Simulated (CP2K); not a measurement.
# AlCNClOF (SMILES O=C=[N][Al]([F])[Cl]): PM6

Aim: the vertical ionisation energy of AlCNClOF at PM6, from 2 runs. 

Program for the calculation: CP2K 2026.2.

13 further runs of the same task are left out: 10 that didn't finish, 3 set aside as unsound or not needed.

## Step 1: Starting point

AlCNClOF: 6 atoms, total charge 0, spin state singlet. SMILES: `O=C=[N][Al]([F])[Cl]`. The coordinates come from a PBE0-D4/def2-TZVP relaxation. This is one conformer, not always the lowest.

Bond lengths: O1–C2 1.162 Å, C2–N3 1.197 Å, N3–Al4 1.741 Å, Al4–F5 1.632 Å, Al4–Cl6 2.064 Å. Angles: O1–C2–N3 179.5°, C2–N3–Al4 174.7°, N3–Al4–F5 119.2°, N3–Al4–Cl6 121.4°, F5–Al4–Cl6 119.4°.

## Step 2: A single-point energy at PM6

Contents of molecule.inp:

```
&GLOBAL
  PROJECT molecule
  RUN_TYPE ENERGY
  PRINT_LEVEL MEDIUM
&END GLOBAL
&FORCE_EVAL
  METHOD Quickstep
  &DFT
    CHARGE 0
    MULTIPLICITY 1
    &QS
      METHOD PM6
      EPS_DEFAULT 1.0E-10
      &SE
        &COULOMB
          CUTOFF [angstrom] 50
          RC_RANGE [angstrom] 0
        &END COULOMB
        &EXCHANGE
          CUTOFF [angstrom] 50
          RC_RANGE [angstrom] 0
        &END EXCHANGE
      &END SE
    &END QS
    &POISSON
      PERIODIC NONE
      POISSON_SOLVER ANALYTIC
    &END POISSON
    &SCF
      SCF_GUESS ATOMIC
      EPS_SCF 1.0E-06
      MAX_SCF 80
      ADDED_MOS 8
      &DIAGONALIZATION
        ALGORITHM STANDARD
      &END DIAGONALIZATION
      &MIXING
        METHOD DIRECT_P_MIXING
        ALPHA 0.4
      &END MIXING
    &END SCF
    # extra output
    &PRINT
      &MOMENTS
        PERIODIC F
        REFERENCE COM
        MAX_MOMENT 1
      &END MOMENTS
      &MO ON
        ENERGIES T
        OCCUPATION_NUMBERS T
        NDIGITS 6
        &EACH
          QS_SCF 0
        &END EACH
        ADD_LAST NUMERIC
      &END MO
      &HIRSHFELD OFF
      &END HIRSHFELD
    &END PRINT
  &END DFT
  &SUBSYS
    # box in angstrom
    &CELL
      ABC [angstrom] 11.1 11.2 12.1
      PERIODIC NONE
    &END CELL
    &COORD
      O     -1.726000    -0.301300     2.353900
      C     -1.034500    -0.244700     1.421600
      N     -0.321400    -0.196300     0.461800
      Al     0.694800     0.033100    -0.933400
      F      1.379200    -1.268200    -1.642400
      Cl     1.050000     1.913400    -1.707800
    &END COORD
    &TOPOLOGY
      &CENTER_COORDINATES
      &END CENTER_COORDINATES
    &END TOPOLOGY
  &END SUBSYS
&END FORCE_EVAL
```

Command:

```sh
OMP_NUM_THREADS=1 cp2k.psmp -i molecule.inp > molecule.out 2>&1
```

What it wrote, cut to the lines that bear on the results:

```text
CP2K| version string:                                       CP2K version 2026.2
[...]
 GLOBAL| Method name                                                        CP2K
[...]
 GLOBAL| Run type                                                         ENERGY
[...]
                             - Atoms:                                          6
[...]
                             - Spherical basis functions:                     34
[...]
 Number of electrons:                                                         32
[...]
     1 P_Mix/Diag. 0.40E+00    0.0     0.78325867       -44.7157468786 -4.47E+01
[...]
    17 DIIS/Diag.  0.18E-06    0.0     0.00000028       -50.5118153774 -1.55E-12
  *** SCF run converged in    17 steps ***
  Core-core repulsion energy [eV]:                           1956.85616879363124
  Core Hamiltonian energy [eV]:                             -2295.40526895849780
  Two-electron integral energy [eV]:                        -2071.89459472321096
  Electronic energy [eV]:                                   -3331.35256632010305
  Total energy [eV]:                                        -1374.49639752647204
  Atomic reference energy [eV]:                              1366.82587007628035
  Heat of formation [kcal/mol]:                              -176.88657917572948
[...]
 SE_DIPOLE| Moment [Debye]         -0.40171005      -0.10233669       0.55008459
 SE_DIPOLE| Derivative [a.u.]       0.00000000       0.00000000       0.00000000
 ENERGY| Total FORCE_EVAL ( QS ) energy [hartree]            -50.511815377419758
[...]
```

Wall time 0.22 s (1 thread of Arm Neoverse V2, shared host).

## Step 3: The doublet cation, same level

Contents of run.inp:

```
&GLOBAL
    PROJECT_NAME run
    RUN_TYPE ENERGY
    PRINT_LEVEL MEDIUM
&END GLOBAL

&FORCE_EVAL
    METHOD Quickstep
    &DFT
        CHARGE 1
        MULTIPLICITY 2
        UKS T
        &QS
            METHOD PM6
            EPS_DEFAULT 1.0E-10
            &SE
                &COULOMB
                    CUTOFF [angstrom] 50
                    RC_RANGE [angstrom] 0
                &END COULOMB
                &EXCHANGE
                    CUTOFF [angstrom] 50
                    RC_RANGE [angstrom] 0
                &END EXCHANGE
            &END SE
        &END QS
        &POISSON
            PERIODIC NONE
            POISSON_SOLVER ANALYTIC
        &END POISSON
        &SCF
            SCF_GUESS ATOMIC
            EPS_SCF 1.0E-06
            MAX_SCF 80
            ADDED_MOS 8
            &DIAGONALIZATION
                ALGORITHM STANDARD
            &END DIAGONALIZATION
            &MIXING
                METHOD DIRECT_P_MIXING
                ALPHA 0.4
            &END MIXING
        &END SCF
        &PRINT
            &MOMENTS
                PERIODIC F
                REFERENCE COM
                MAX_MOMENT 1
            &END MOMENTS
            &MO ON
                ENERGIES T
                OCCUPATION_NUMBERS T
                NDIGITS 6
                &EACH
                    QS_SCF 0
                &END EACH
                ADD_LAST NUMERIC
            &END MO
            &HIRSHFELD OFF
            &END HIRSHFELD
        &END PRINT
    &END DFT
    &SUBSYS
        &CELL
            ABC 11.1 11.2 12.1
            PERIODIC NONE
        &END CELL
        &COORD
            O     -1.726000    -0.301300     2.353900
            C     -1.034500    -0.244700     1.421600
            N     -0.321400    -0.196300     0.461800
            Al     0.694800     0.033100    -0.933400
            F      1.379200    -1.268200    -1.642400
            Cl     1.050000     1.913400    -1.707800
        &END COORD
        &TOPOLOGY
            &CENTER_COORDINATES
            &END CENTER_COORDINATES
        &END TOPOLOGY
    &END SUBSYS
&END FORCE_EVAL
```

Command:

```sh
OMP_NUM_THREADS=1 cp2k.psmp -i run.inp > run.out 2>&1
```

What it wrote, cut to the lines that bear on the results:

```text
CP2K| version string:                                       CP2K version 2026.2
[...]
 GLOBAL| Method name                                                        CP2K
[...]
 GLOBAL| Run type                                                         ENERGY
[...]
                             - Atoms:                                          6
[...]
                             - Spherical basis functions:                     34
[...]
 Number of electrons:                                                         16
[...]
     1 P_Mix/Diag. 0.40E+00    0.0     0.50490256       -45.3593579484 -4.54E+01
[...]
    24 DIIS/Diag.  0.20E-06    0.0     0.00000038       -50.1154226202 -4.51E-12
  *** SCF run converged in    24 steps ***
  Core-core repulsion energy [eV]:                           1956.85616879363124
  Core Hamiltonian energy [eV]:                             -2230.26359889345986
  Two-electron integral energy [eV]:                        -2180.60514390401204
  Electronic energy [eV]:                                   -3320.56617084546633
  Total energy [eV]:                                        -1363.71000205183464
  Atomic reference energy [eV]:                              1366.82587007628035
  Heat of formation [kcal/mol]:                                71.85362930856378
[...]
 SE_DIPOLE| Moment [Debye]          4.57096360       1.57345485      -6.36259982
 SE_DIPOLE| Derivative [a.u.]       0.00000000       0.00000000       0.00000000
 ENERGY| Total FORCE_EVAL ( QS ) energy [hartree]            -50.115422620201038
[...]
```

It took 0.24 s on 1 thread of Arm Neoverse V2, shared host.

## Step 4: Results

Level: PM6.

| quantity | value |
| --- | --- |
| singlet AlCNClOF: total energy | -50.51182 Eh |
| singlet AlCNClOF: dipole moment | 0.69 D |
| singlet AlCNClOF: HOMO energy | -11.27 eV |
| singlet AlCNClOF: LUMO energy | 0.04 eV |
| singlet AlCNClOF: HOMO–LUMO gap | 11.31 eV |
| singlet AlCNClOF: heat of formation | -176.9 kcal/mol |
| doublet cation: total energy | -50.11542 Eh |
| doublet cation: HOMO energy (highest over α and β) | -15.58 eV |
| doublet cation: LUMO energy (lowest over α and β) | -10.28 eV |
| doublet cation: heat of formation | 71.9 kcal/mol |
| vertical ionisation energy (to the doublet cation) | 10.786 eV |

What this shows: The vertical ionisation energy comes to 10.79 eV (1041 kJ/mol).
